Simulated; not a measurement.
# A Cd vacancy in chalcopyrite CdSiP2, 63 atoms, charge −2, part 2 of 3

PAW. The steps go on from the part before.

### 4 Elastic band between the two sites

in.yaml

```yaml
crystal:
  lattice:
    - [11.289455, -0.000062, -0.000028]
    - [-0.000062, 11.289455, -0.000028]
    - [-0.000025, -0.000025, 10.500629]
  atoms:
    - { symbol: Cd, position: [0.000889, 0.000869, 0.001474] }
    - { symbol: Cd, position: [0.000036, 0.500206, 0.000885] }
    - { symbol: Cd, position: [0.505688, 0.011051, 0.014103] }
    - { symbol: Cd, position: [0.495805, 0.490231, 0.011770] }
    - { symbol: Cd, position: [0.000430, 0.249217, 0.252909] }
    - { symbol: Cd, position: [0.999569, 0.749344, 0.251390] }
    - { symbol: Cd, position: [0.500163, 0.749197, 0.250542] }
    - { symbol: Cd, position: [0.251995, 0.002261, 0.752555] }
    - { symbol: Cd, position: [0.252605, 0.498728, 0.751008] }
    - { symbol: Cd, position: [0.747731, 0.000274, 0.751395] }
    - { symbol: Cd, position: [0.749414, 0.497515, 0.750795] }
    - { symbol: Cd, position: [0.259702, 0.244837, 0.490167] }
    - { symbol: Cd, position: [0.249738, 0.750032, 0.502330] }
    - { symbol: Cd, position: [0.739417, 0.255270, 0.489807] }
    - { symbol: Cd, position: [0.749804, 0.749635, 0.501508] }
    - { symbol: Si, position: [0.000518, 0.000727, 0.499673] }
    - { symbol: Si, position: [0.999396, 0.498509, 0.498529] }
    - { symbol: Si, position: [0.496295, 0.001306, 0.493752] }
    - { symbol: Si, position: [0.503842, 0.496611, 0.492127] }
    - { symbol: Si, position: [0.253885, 0.002798, 0.254151] }
    - { symbol: Si, position: [0.252747, 0.497091, 0.245911] }
    - { symbol: Si, position: [0.747654, 0.003345, 0.245928] }
    - { symbol: Si, position: [0.745528, 0.495102, 0.252460] }
    - { symbol: Si, position: [0.252834, 0.254862, 0.005945] }
    - { symbol: Si, position: [0.251612, 0.750021, 0.999999] }
    - { symbol: Si, position: [0.749406, 0.246096, 0.004314] }
    - { symbol: Si, position: [0.749051, 0.750090, 0.999718] }
    - { symbol: Si, position: [0.000566, 0.249998, 0.747187] }
    - { symbol: Si, position: [0.000183, 0.749847, 0.749527] }
    - { symbol: Si, position: [0.500293, 0.249735, 0.749157] }
    - { symbol: Si, position: [0.500236, 0.749404, 0.751002] }
    - { symbol: P, position: [0.147366, 0.124471, 0.126030] }
    - { symbol: P, position: [0.146718, 0.625195, 0.125073] }
    - { symbol: P, position: [0.641373, 0.141528, 0.144788] }
    - { symbol: P, position: [0.646569, 0.622988, 0.124510] }
    - { symbol: P, position: [0.106733, 0.125598, 0.621640] }
    - { symbol: P, position: [0.102694, 0.622348, 0.625426] }
    - { symbol: P, position: [0.602046, 0.123128, 0.622450] }
    - { symbol: P, position: [0.602602, 0.622391, 0.623817] }
    - { symbol: P, position: [0.361184, 0.360740, 0.144454] }
    - { symbol: P, position: [0.353689, 0.875805, 0.124720] }
    - { symbol: P, position: [0.854272, 0.374330, 0.124816] }
    - { symbol: P, position: [0.853059, 0.874277, 0.124590] }
    - { symbol: P, position: [0.389212, 0.110333, 0.356852] }
    - { symbol: P, position: [0.372685, 0.603281, 0.375243] }
    - { symbol: P, position: [0.872347, 0.102749, 0.376040] }
    - { symbol: P, position: [0.872591, 0.601251, 0.374089] }
    - { symbol: P, position: [0.127001, 0.396298, 0.375645] }
    - { symbol: P, position: [0.125085, 0.896482, 0.375316] }
    - { symbol: P, position: [0.607692, 0.385518, 0.353066] }
    - { symbol: P, position: [0.626083, 0.895859, 0.374794] }
    - { symbol: P, position: [0.124570, 0.352924, 0.874880] }
    - { symbol: P, position: [0.125095, 0.853071, 0.874330] }
    - { symbol: P, position: [0.624756, 0.351527, 0.876683] }
    - { symbol: P, position: [0.621191, 0.855815, 0.879043] }
    - { symbol: P, position: [0.397737, 0.374923, 0.622723] }
    - { symbol: P, position: [0.396592, 0.875171, 0.625806] }
    - { symbol: P, position: [0.893461, 0.371922, 0.620793] }
    - { symbol: P, position: [0.896443, 0.875524, 0.625891] }
    - { symbol: P, position: [0.375544, 0.148055, 0.878355] }
    - { symbol: P, position: [0.377506, 0.643364, 0.878650] }
    - { symbol: P, position: [0.875249, 0.146016, 0.874170] }
    - { symbol: P, position: [0.874005, 0.646288, 0.874231] }
  symmetry: { detect: false }
kpoints:
  mp_grid: { grid: [1, 1, 1], shift: [0.25, 0.25, 0.25] }
hamiltonian:
  xc: pbesol
total_charge: -2
scf:
  occupations: { method: fermi_dirac, width: 0.01 }
neb:
  images: 5
  f_tol: 0.06
  max_iterations: 90
  relax_end_points: true
  final_atoms:
    - { symbol: Cd, position: [0.000889, 0.000869, 0.001474] }
    - { symbol: Cd, position: [0.000036, 0.500206, 0.000885] }
    - { symbol: Cd, position: [0.500000, 0.250000, 0.250000] }
    - { symbol: Cd, position: [0.495805, 0.490231, 0.011770] }
    - { symbol: Cd, position: [0.000430, 0.249217, 0.252909] }
    - { symbol: Cd, position: [0.999569, 0.749344, 0.251390] }
    - { symbol: Cd, position: [0.500163, 0.749197, 0.250542] }
    - { symbol: Cd, position: [0.251995, 0.002261, 0.752555] }
    - { symbol: Cd, position: [0.252605, 0.498728, 0.751008] }
    - { symbol: Cd, position: [0.747731, 0.000274, 0.751395] }
    - { symbol: Cd, position: [0.749414, 0.497515, 0.750795] }
    - { symbol: Cd, position: [0.259702, 0.244837, 0.490167] }
    - { symbol: Cd, position: [0.249738, 0.750032, 0.502330] }
    - { symbol: Cd, position: [0.739417, 0.255270, 0.489807] }
    - { symbol: Cd, position: [0.749804, 0.749635, 0.501508] }
    - { symbol: Si, position: [0.000518, 0.000727, 0.499673] }
    - { symbol: Si, position: [0.999396, 0.498509, 0.498529] }
    - { symbol: Si, position: [0.496295, 0.001306, 0.493752] }
    - { symbol: Si, position: [0.503842, 0.496611, 0.492127] }
    - { symbol: Si, position: [0.253885, 0.002798, 0.254151] }
    - { symbol: Si, position: [0.252747, 0.497091, 0.245911] }
    - { symbol: Si, position: [0.747654, 0.003345, 0.245928] }
    - { symbol: Si, position: [0.745528, 0.495102, 0.252460] }
    - { symbol: Si, position: [0.252834, 0.254862, 0.005945] }
    - { symbol: Si, position: [0.251612, 0.750021, 0.999999] }
    - { symbol: Si, position: [0.749406, 0.246096, 0.004314] }
    - { symbol: Si, position: [0.749051, 0.750090, 0.999718] }
    - { symbol: Si, position: [0.000566, 0.249998, 0.747187] }
    - { symbol: Si, position: [0.000183, 0.749847, 0.749527] }
    - { symbol: Si, position: [0.500293, 0.249735, 0.749157] }
    - { symbol: Si, position: [0.500236, 0.749404, 0.751002] }
    - { symbol: P, position: [0.147366, 0.124471, 0.126030] }
    - { symbol: P, position: [0.146718, 0.625195, 0.125073] }
    - { symbol: P, position: [0.641373, 0.141528, 0.144788] }
    - { symbol: P, position: [0.646569, 0.622988, 0.124510] }
    - { symbol: P, position: [0.106733, 0.125598, 0.621640] }
    - { symbol: P, position: [0.102694, 0.622348, 0.625426] }
    - { symbol: P, position: [0.602046, 0.123128, 0.622450] }
    - { symbol: P, position: [0.602602, 0.622391, 0.623817] }
    - { symbol: P, position: [0.361184, 0.360740, 0.144454] }
    - { symbol: P, position: [0.353689, 0.875805, 0.124720] }
    - { symbol: P, position: [0.854272, 0.374330, 0.124816] }
    - { symbol: P, position: [0.853059, 0.874277, 0.124590] }
    - { symbol: P, position: [0.389212, 0.110333, 0.356852] }
    - { symbol: P, position: [0.372685, 0.603281, 0.375243] }
    - { symbol: P, position: [0.872347, 0.102749, 0.376040] }
    - { symbol: P, position: [0.872591, 0.601251, 0.374089] }
    - { symbol: P, position: [0.127001, 0.396298, 0.375645] }
    - { symbol: P, position: [0.125085, 0.896482, 0.375316] }
    - { symbol: P, position: [0.607692, 0.385518, 0.353066] }
    - { symbol: P, position: [0.626083, 0.895859, 0.374794] }
    - { symbol: P, position: [0.124570, 0.352924, 0.874880] }
    - { symbol: P, position: [0.125095, 0.853071, 0.874330] }
    - { symbol: P, position: [0.624756, 0.351527, 0.876683] }
    - { symbol: P, position: [0.621191, 0.855815, 0.879043] }
    - { symbol: P, position: [0.397737, 0.374923, 0.622723] }
    - { symbol: P, position: [0.396592, 0.875171, 0.625806] }
    - { symbol: P, position: [0.893461, 0.371922, 0.620793] }
    - { symbol: P, position: [0.896443, 0.875524, 0.625891] }
    - { symbol: P, position: [0.375544, 0.148055, 0.878355] }
    - { symbol: P, position: [0.377506, 0.643364, 0.878650] }
    - { symbol: P, position: [0.875249, 0.146016, 0.874170] }
    - { symbol: P, position: [0.874005, 0.646288, 0.874231] }
```

Launch:

```sh
$ dft run in.yaml --threads 8 --pin off --max-ram 118750MiB --runs-dir r --events-out ev --progress --plain --backend cuda --devices 0,
```

Only the run's report was kept, not its log:

| item | value |
| --- | --- |
| plane waves | 26127 |
| k points | 1 |
| bands | 326 |
| electrons | 526 |
| SCF iterations of the last step | 6 |
| free energy (eV) | -156381.2818 |
| E at zero smearing (eV) | -156381.2818 |
| Fermi energy (eV) | 8.109 |
| largest force (eV/Å) | 0.044 on atom 3 |

Wall time 45 s (1 × NVIDIA GB300 Max-Q with 8 threads of Arm Neoverse-V2, shared host); peak host memory 2.9 GiB.

Images of the final band:

| image | path (Å) | energy (eV) | Cd3: x | y | z (Å) |
| --- | --- | --- | --- | --- | --- |
| 0 | 0.00 | 0.000 | 5.709 | 0.125 | 0.148 |
| 1 | 0.75 | 0.243 | 5.506 | 0.530 | 0.572 |
| 2 | 1.50 | 0.589 | 5.255 | 1.008 | 1.035 |
| 3 | 2.25 | 0.797 | 5.139 | 1.496 | 1.381 |
| 4 | 2.95 | 0.604 | 5.290 | 1.916 | 1.689 |
| 5 | 3.65 | 0.232 | 5.524 | 2.347 | 2.130 |
| 6 | 4.35 | 0.000 | 5.707 | 2.697 | 2.517 |

At the highest image the nearest atoms to Cd3 are P34 at 2.42 Å, P44 at 2.60 Å, P60 at 2.68 Å, P40 at 2.83 Å, P41 at 2.98 Å.

The barrier read from these images is 0.80 eV, at the single k point (¼, ¼, ¼) in a cell of 63 atoms.

[end of part 2 of 3]
